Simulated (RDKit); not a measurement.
**UFF run of C3H6BCl (SMILES BC/C=C\Cl)**

Aim: a structure relaxation of C3H6BCl. The job is set up through a Python script.

The results are computed with RDKit 2026.09.1.

1 further run of the same task is left out (set aside as unsound or not needed).

### 1 Starting point

C3H6BCl has 11 atoms, charge 0, and is taken as a singlet. SMILES: `BC/C=C\Cl`. The shape is that of a GFN2-xTB optimisation. This is one conformer, not always the lowest. The run starts from this shape.

Bond lengths: B1–C2 1.573 Å, C2–C3 1.490 Å, C3–C4 1.322 Å, C4–Cl5 1.729 Å, B1–H6 1.168 Å, B1–H7 1.168 Å, C2–H8 1.093 Å, C2–H9 1.096 Å, C3–H10 1.081 Å, C4–H11 1.078 Å. Some angles: B1–C2–C3 115.7°, C2–C3–C4 125.9°, C3–C4–Cl5 123.2°, B1–C2–H8 109.3°, B1–C2–H9 107.6°, C3–C2–H8 109.4°, C3–C2–H9 108.9°, C2–B1–H6 118.5°, C2–B1–H7 121.4°, C2–C3–H10 116.5°.

### 2 A geometry optimisation at UFF

Input file mol.sdf:

```

     RDKit          3D

 11 10  0  0  0  0  0  0  0  0999 V2000
   -0.2266    1.7048    0.5508 B   0  0  0  0  0  0  0  0  0  0  0  0
   -0.2216    0.1451    0.7520 C   0  0  0  0  0  0  0  0  0  0  0  0
    0.6503   -0.6242   -0.1802 C   0  0  0  0  0  0  0  0  0  0  0  0
    0.2363   -1.4003   -1.1677 C   0  0  0  0  0  0  0  0  0  0  0  0
   -1.4341   -1.6720   -1.5215 Cl  0  0  0  0  0  0  0  0  0  0  0  0
   -0.9361    2.3503    1.2177 H   0  0  0  0  0  0  0  0  0  0  0  0
    0.4692    2.2198   -0.2331 H   0  0  0  0  0  0  0  0  0  0  0  0
   -1.2461   -0.2304    0.6847 H   0  0  0  0  0  0  0  0  0  0  0  0
    0.0951   -0.0547    1.7818 H   0  0  0  0  0  0  0  0  0  0  0  0
    1.7171   -0.5105   -0.0477 H   0  0  0  0  0  0  0  0  0  0  0  0
    0.8964   -1.9279   -1.8366 H   0  0  0  0  0  0  0  0  0  0  0  0
  2  1  1  0
  3  2  1  0
  4  3  2  0
  5  4  1  0
  6  1  1  0
  7  1  1  0
  8  2  1  0
  9  2  1  0
 10  3  1  0
 11  4  1  0
M  END
$$$$
```

Input file job.py:

```python
import json
import numpy as np
from rdkit import Chem
from rdkit.Chem import AllChem

m = Chem.MolFromMolFile("mol.sdf", removeHs=False)
symbols = [a.GetSymbol() for a in m.GetAtoms()]
start = m.GetConformer().GetPositions().copy()

ff = AllChem.UFFGetMoleculeForceField(m)
e0 = ff.CalcEnergy()
print(f"start   E = {e0:.5f} kcal/mol")
path, flag, n = [], 1, 0
while flag and n < 2000:
    flag = ff.Minimize(maxIts=50, forceTol=0.0001)
    n += 50
    path.append((n, ff.CalcEnergy(), m.GetConformer().GetPositions().tolist()))
    print(f"{n:5d}   E = {path[-1][1]:.5f} kcal/mol")
print("converged" if flag == 0 else "iteration limit reached")
final = m.GetConformer().GetPositions()
for a, p in zip(symbols, final):
    print(f"{a:<2} {p[0]:11.5f} {p[1]:11.5f} {p[2]:11.5f}")
print(f"energy gained {e0 - path[-1][1]:.4f} kcal/mol")
json.dump(dict(symbols=symbols, start=start.tolist(), start_energy=e0, energy=path[-1][1], final=final.tolist(), path=path, success=flag == 0), open("results.json", "w"))
```

On the command line:

```console
$ python job.py
```

What it wrote:

```text
start   E = 7.68863 kcal/mol
   50   E = 3.69105 kcal/mol
converged
B     -0.40898     1.55979     0.40923
C     -0.16576     0.06352     0.90043
C      0.72326    -0.68851    -0.05307
C      0.29647    -1.19909    -1.21839
Cl    -1.36755    -1.05038    -1.77794
H     -1.06777     2.29043     1.06284
H      0.03417     1.94172    -0.61821
H     -1.13683    -0.45962     1.02840
H      0.33077     0.10953     1.89225
H      1.76329    -0.83415     0.22479
H      0.99883    -1.73325    -1.85013
energy gained 3.9976 kcal/mol
```

It took 0.14 s on 1 thread of Arm Neoverse V2, shared host.

After the run. Bond lengths: B1–C2 1.594 Å, C2–C3 1.505 Å, C3–C4 1.342 Å, C4–Cl5 1.762 Å, B1–H6 1.181 Å, B1–H7 1.182 Å, C2–H8 1.110 Å, C2–H9 1.110 Å, C3–H10 1.086 Å, C4–H11 1.085 Å. Some angles: B1–C2–C3 111.3°, C2–C3–C4 123.5°, C3–C4–Cl5 123.0°, B1–C2–H8 110.1°, B1–C2–H9 107.7°, C3–C2–H8 110.7°, C3–C2–H9 108.8°, C2–B1–H6 119.7°, C2–B1–H7 120.9°, C2–C3–H10 118.1°.

### 3 Results

Level: UFF.

```
                      quantity       value
steric energy (arbitrary zero)  0.00588 Eh
```

What this shows: At the final geometry: Bond lengths: B1–C2 1.594 Å, C2–C3 1.505 Å, C3–C4 1.342 Å, C4–Cl5 1.762 Å, B1–H6 1.181 Å, B1–H7 1.182 Å, C2–H8 1.110 Å, C2–H9 1.110 Å, C3–H10 1.086 Å, C4–H11 1.085 Å. Some angles: B1–C2–C3 111.3°, C2–C3–C4 123.5°, C3–C4–Cl5 123.0°, B1–C2–H8 110.1°, B1–C2–H9 107.7°, C3–C2–H8 110.7°, C3–C2–H9 108.8°, C2–B1–H6 119.7°, C2–B1–H7 120.9°, C2–C3–H10 118.1°.
